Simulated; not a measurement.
**CCSD/aug-cc-pVDZ run of BGeH5 (SMILES [BH2][GeH3])**

What is the vertical electron affinity of BGeH5 at CCSD/aug-cc-pVDZ? 

The results are computed with an electronic-structure code.

48 further runs of the same task are left out: 48 set aside as unsound or not needed.

### 1 The structure to begin with

The species is BGeH5 (7 atoms), meant as a singlet with charge 0. SMILES: `[BH2][GeH3]`. The coordinates come from a PBE0-D4/def2-TZVP relaxation.

Bond lengths: B1–Ge2 2.057 Å, B1–H3 1.195 Å, B1–H4 1.194 Å, Ge2–H5 1.542 Å, Ge2–H6 1.542 Å, Ge2–H7 1.538 Å. Angles: B1–Ge2–H5 109.6°, B1–Ge2–H6 109.7°, B1–Ge2–H7 114.9°, Ge2–B1–H3 119.1°, Ge2–B1–H4 122.6°, H5–Ge2–H6 106.6°, H5–Ge2–H7 107.9°, H6–Ge2–H7 107.9°, H3–B1–H4 118.3°.

### 2 A single-point energy at CCSD/aug-cc-pVDZ

run.yaml reads:

```yaml
crystal:
  periodic: [false, false, false]
  atoms:
    - {symbol: B, position_ang: [0.007500, -1.219800, 0.268100]}
    - {symbol: Ge, position_ang: [0.048900, 0.786100, -0.183400]}
    - {symbol: H, position_ang: [-1.044400, -1.784600, 0.312800]}
    - {symbol: H, position_ang: [0.997700, -1.849300, 0.488600]}
    - {symbol: H, position_ang: [-0.601100, 1.019700, -1.562200]}
    - {symbol: H, position_ang: [-0.799800, 1.566200, 0.840700]}
    - {symbol: H, position_ang: [1.452500, 1.413700, -0.210300]}
basis:
  gaussian:
    orbitals: aug-cc-pVDZ
correlation:
  method: ccsd
  frozen_orbitals: {B: 1, Ge: 9, H: 0}
accuracy: high
scf:
  omitted_lower_state_checks: [cluster_reference, increment]
```

Started as:

```console
$ dft run run.yaml --threads 1 --pin off --max-ram 3480MiB --events-out events.jsonl --progress --plain --runs-dir runs
```

What it wrote, shortened:

```text
Warning: RAYON_NUM_THREADS=1 ignored (pool sized by the plan → 1); use --threads N
Functional definition: HF
  name "HF"
[...]
2078 factors; integrals over basis functions are off by at most 4.6e-9 eV
[...]
mean field -57222.41093424 eV, -2102.8848150902 hartree, gradient 2.7e-8 eV, S^2 0.000000; 0 other end points of the search recorded, 0 dependent functions left out
10 core orbitals not correlated: weight in the atoms' cores, before any rotation towards them, 1.000 or more for the frozen orbitals, at most 0.000 for the correlated occupied ones
reference -57222.41093424 eV, -2102.8848150902 hartree; 11, 11 occupied and 83, 83 virtual orbitals, 2078 factors
second order -5.94006703 eV of doubles, -0.00000000 eV of singles
cycle   1  -6.80173773 eV  change   -8.6e-1 eV  update   7.2e-2
[...]
cycle  20  -7.14708085 eV  change   8.1e-11 eV  update  8.9e-10
Total energy: -57229.55801509 eV, -2103.1474654671 hartree
Checks for a lower state left out: cluster_reference, increment
```

It took 11 s on 1 thread of AMD EPYC 9R45 (Zen 5), shared host; peak memory 0.74 GiB.

### 3 The doublet anion

input.yaml reads:

```yaml
crystal:
  periodic: [false, false, false]
  atoms:
    - symbol: B
      position_ang: [0.007500, -1.219800, 0.268100]
    - symbol: Ge
      position_ang: [0.048900, 0.786100, -0.183400]
    - symbol: H
      position_ang: [-1.044400, -1.784600, 0.312800]
    - symbol: H
      position_ang: [0.997700, -1.849300, 0.488600]
    - symbol: H
      position_ang: [-0.601100, 1.019700, -1.562200]
    - symbol: H
      position_ang: [-0.799800, 1.566200, 0.840700]
    - symbol: H
      position_ang: [1.452500, 1.413700, -0.210300]
basis:
  gaussian: {orbitals: aug-cc-pVDZ}
total_charge: -1
magnetization: {spin_polarized: true, initial_magnetization: 1}
correlation: {method: ccsd, frozen_orbitals: {B: 1, Ge: 9, H: 0}}
accuracy: high
scf: {omitted_lower_state_checks: [cluster_reference, increment]}
```

Started as:

```console
$ dft run input.yaml --threads 1 --pin off --max-ram 3480MiB --events-out events.jsonl --progress --plain --runs-dir runs
```

What it wrote, shortened:

```text
Warning: RAYON_NUM_THREADS=1 ignored (pool sized by the plan → 1); use --threads N
Functional definition: HF
  name "HF"
[...]
2078 factors; integrals over basis functions are off by at most 4.6e-9 eV
[...]
mean field -57222.20296275 eV, -2102.8771722788 hartree, gradient 2.9e-8 eV, S^2 0.760004; 5 other end points of the search recorded, 0 dependent functions left out
10 core orbitals not correlated: weight in the atoms' cores, before any rotation towards them, 1.000 or more for the frozen orbitals, at most 0.000 for the correlated occupied ones
reference -57222.20296275 eV, -2102.8771722788 hartree; 12, 11 occupied and 82, 83 virtual orbitals, 2078 factors
second order -6.60172841 eV of doubles, -0.00000000 eV of singles
cycle   1  -7.43926430 eV  change   -8.4e-1 eV  update   7.4e-2
[...]
cycle  24  -7.77399778 eV  change  -3.3e-10 eV  update   2.4e-9
Total energy: -57229.97696053 eV, -2103.1628614277 hartree
Checks for a lower state left out: cluster_reference, increment
```

Wall time 40 s (1 thread of AMD EPYC 9R45 (Zen 5), shared host); peak memory 1.5 GiB.

### 4 Summary of results

Level: CCSD/aug-cc-pVDZ, 10 core orbitals frozen.

| quantity | value |
| --- | --- |
| singlet BGeH5: total energy | -2103.14747 Eh |
| singlet BGeH5: correlation energy (10 core orbitals frozen) | -262.7 mEh |
| singlet BGeH5: T1 diagnostic | 0.009 |
| doublet anion: total energy | -2103.16286 Eh |
| doublet anion: correlation energy (10 core orbitals frozen) | -285.7 mEh |
| doublet anion: ⟨S²⟩ of the reference determinant | 0.760 |
| doublet anion: T1 diagnostic | 0.010 |
| vertical electron affinity (to the doublet anion) | 0.419 eV |

In words: At fixed nuclei the extra electron is bound by 0.42 eV (40.4 kJ/mol).
